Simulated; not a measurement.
# Sc3B2N: one candidate of a structure search

The task: take a trial cell of Sc3B2N to zero force and stress.

Program: an electronic-structure code. Level of theory: DFT PBE, scalar-relativistic, plane waves, PAW. These are calculated values, not measurements.

### 1 The system as given

Symmetry: P-6m2, No. 187, hexagonal system. Conventional cell: a = 5.326 Å, b = 5.326 Å, c = 3.553 Å, α = 90.00°, β = 90.00°, γ = 120.00°. Sc (site symmetry mm2) has 2 B at 2.29 Å and 2 Sc at 2.51 Å as nearest neighbours. Around B (site symmetry -6m2) lie 2 N at 1.78 Å. B (site symmetry -6m2) is surrounded by 6 Sc at 2.29 Å. Around N (site symmetry -6m2) lie 2 B at 1.78 Å.

As a file:

```cif
data_structure
_symmetry_space_group_name_H-M 'P 1'
_symmetry_Int_Tables_number 1
_cell_length_a 5.3260
_cell_length_b 5.3260
_cell_length_c 3.5533
_cell_angle_alpha 90.000
_cell_angle_beta 90.000
_cell_angle_gamma 120.000
_cell_volume 87.29
loop_
_atom_site_label
_atom_site_type_symbol
_atom_site_fract_x
_atom_site_fract_y
_atom_site_fract_z
_atom_site_occupancy
Sc1 Sc 0.15682 0.84318 0.00000 1
Sc2 Sc 0.15682 0.31364 0.00000 1
Sc3 Sc 0.68636 0.84318 0.00000 1
B1 B 0.66667 0.33333 0.00000 1
B2 B 0.00000 0.00000 0.50000 1
N1 N 0.66667 0.33333 0.50000 1
```

A structure generator made this guess: random cell by space group and Wyckoff sites (P-6m2, No. 187). The dimensions are guesses.

### 2 A first look at the guess

Input file input.yaml:

```yaml
crystal:
  lattice:
    - [5.32598421, 0.0, 0.0]
    - [-2.66299211, 4.61243763, 0.0]
    - [0.0, 0.0, 3.55331733]
  atoms:
    - { symbol: Sc, position: [0.15682079, 0.84317921, 0.0] }
    - { symbol: Sc, position: [0.15682079, 0.31364158, 0.0] }
    - { symbol: Sc, position: [0.68635842, 0.84317921, 0.0] }
    - { symbol: B, position: [0.66666667, 0.33333333, 0.0] }
    - { symbol: B, position: [0.0, 0.0, 0.5] }
    - { symbol: "N", position: [0.66666667, 0.33333333, 0.5] }
basis:
  ecutwfc: 420
kpoints:
  mp_grid: { grid: [6, 6, 6] }
hamiltonian:
  xc: pbe
scf:
  occupations: { method: gaussian, width: 0.1 }
  lower_state_search: "off"
output:
  forces: true
  stress: true
  eigenvalues: true
```

The run is started by

```bash
$ dft run input.yaml --threads 1 --pin off --max-ram 2560MiB --backend cpu --events-out ev --progress --plain --runs-dir out
```

Log, shortened:

```text
Warning: RAYON_NUM_THREADS=1 ignored (pool sized by the plan → 1); use --threads N
[...]
Pseudopotentials: kind: paw
Pseudopotential: Sc, paw, valence charge 11, recommended cutoff 420 eV (normal), Sc.paw
Pseudopotential: B, paw, valence charge 3, recommended cutoff 420 eV (normal), B.paw
Pseudopotential: N, paw, valence charge 5, recommended cutoff 420 eV (normal), N.paw
Functional definition: PBE
[...]
Crystal: 6 atoms, lattice volume = 87.290 Å³
Basis set: ecut = 420 eV, 1721 PW (Γ), exchange–correlation on 72×72×48 points (8 copies of the dense FFT grid, shifted against one another)
Bands: 28, of which v1, the nominal top of the filled ones, is band 22 counted from 1 (21 counted from 0)
Symmetry: 12 space group operations
[...]
SCF converged after 7 iterations
Free energy (F): -7097.566768 eV
[...]
E sigma→0 (E₀):  -7097.555871 eV
Entropy (-TS):   -0.021795 eV (-3.632 meV/atom)
Fermi energy:    10.101546 eV
[...]
--- Forces (eV/Å), atoms counted from 1 ---
  atom   1  Sc     2.11304642    -1.21996792     0.00000000
  atom   2  Sc    -0.00000000     2.43993584    -0.00000000
  atom   3  Sc    -2.11304642    -1.21996792     0.00000000
  atom   4  B      0.00000000     0.00000000     0.00000000
  atom   5  B     -0.00000000    -0.00000000     0.00000000
  atom   6  N      0.00000000     0.00000000    -0.00000000
[...]
--- Stress (GPa, compression-positive) ---
       20.506015       0.000000       0.000000
        0.000000      20.506015       0.000000
        0.000000       0.000000     -17.237480
  P = ⅓ Tr σ = 7.9248 GPa (79.248 kbar)
--- Band table (eV; the first three rows and the last of 28) ---
[...]
```

Wall time 2.8 s (1 thread of Intel Xeon 6975P-C (Granite Rapids), shared host); peak memory 0.36 GiB.

From the probe: pressure 7.9 GPa, largest force 2.44 eV/Å, gap on this mesh none (metal). A cheap, loose relaxation comes first.

### 3 Spin check on a coarse mesh

input.yaml: that of step 2 with these lines changed.

```diff
@@ -11,3 +11,3 @@
     - { symbol: B, position: [0.0, 0.0, 0.5] }
-    - { symbol: "N", position: [0.66666667, 0.33333333, 0.5] }
+    - { symbol: "N", position: [0.66666667, 0.33333333, 0.5], spin: 1.0 }
 basis:
@@ -25 +25,4 @@
   eigenvalues: true
+  populations: true
+magnetization:
+  spin_polarized: true
```

The run is started by

```bash
$ dft run input.yaml --threads 1 --pin off --max-ram 2560MiB --backend cpu --events-out ev --progress --plain --runs-dir out
```

Log, shortened:

```text
[...]
SCF converged after 22 iterations
Magnetization: -0.0000 μB (22.0000 up, 22.0000 down)
Absolute magnetization: 0.0000 μB (∫|ρ↑−ρ↓|, with the PAW one-centre terms)
Spin contamination: 0.0000 ħ² per cell (⟨S²⟩ above its minimum at these occupations)
[...]
        0.000000       0.000000     -17.237587
  P = ⅓ Tr σ = 7.9248 GPa (79.248 kbar)
--- Band table (eV; the first three rows and the last of 56) ---
[...]
--- Löwdin populations: 6 sites ---
  site symbol       q [e]    m [muB]
     0     Sc     10.4502    -0.0000
     1     Sc     10.4502    -0.0000
     2     Sc     10.4502    -0.0000
     3      B      3.4200     0.0000
     4      B      3.7384    -0.0000
     5      N      5.3389    -0.0000
  spilling = 0.003453 (of n_electrons = 44.000000)
```

Run time: 17 s. Hardware: 1 thread of Intel Xeon 6975P-C (Granite Rapids), shared host; peak memory 0.41 GiB.

Per atom:

```tsv
atom	Löwdin electrons
Sc1	10.45
Sc2	10.45
Sc3	10.45
B4	3.42
B5	3.74
N6	5.34
```

The Löwdin counts miss 0.15 of the 44 electrons, which the atomic orbitals do not span, so they are no charges.

The same cell is solved with trial moments on N. The largest site moment that stays is 0.00 μB and the cell's total 0.00 μB. The workflow keeps spin only above 0.25 μB on a site, so the next run goes without spin.

(Part 1 of 3 ends here.)
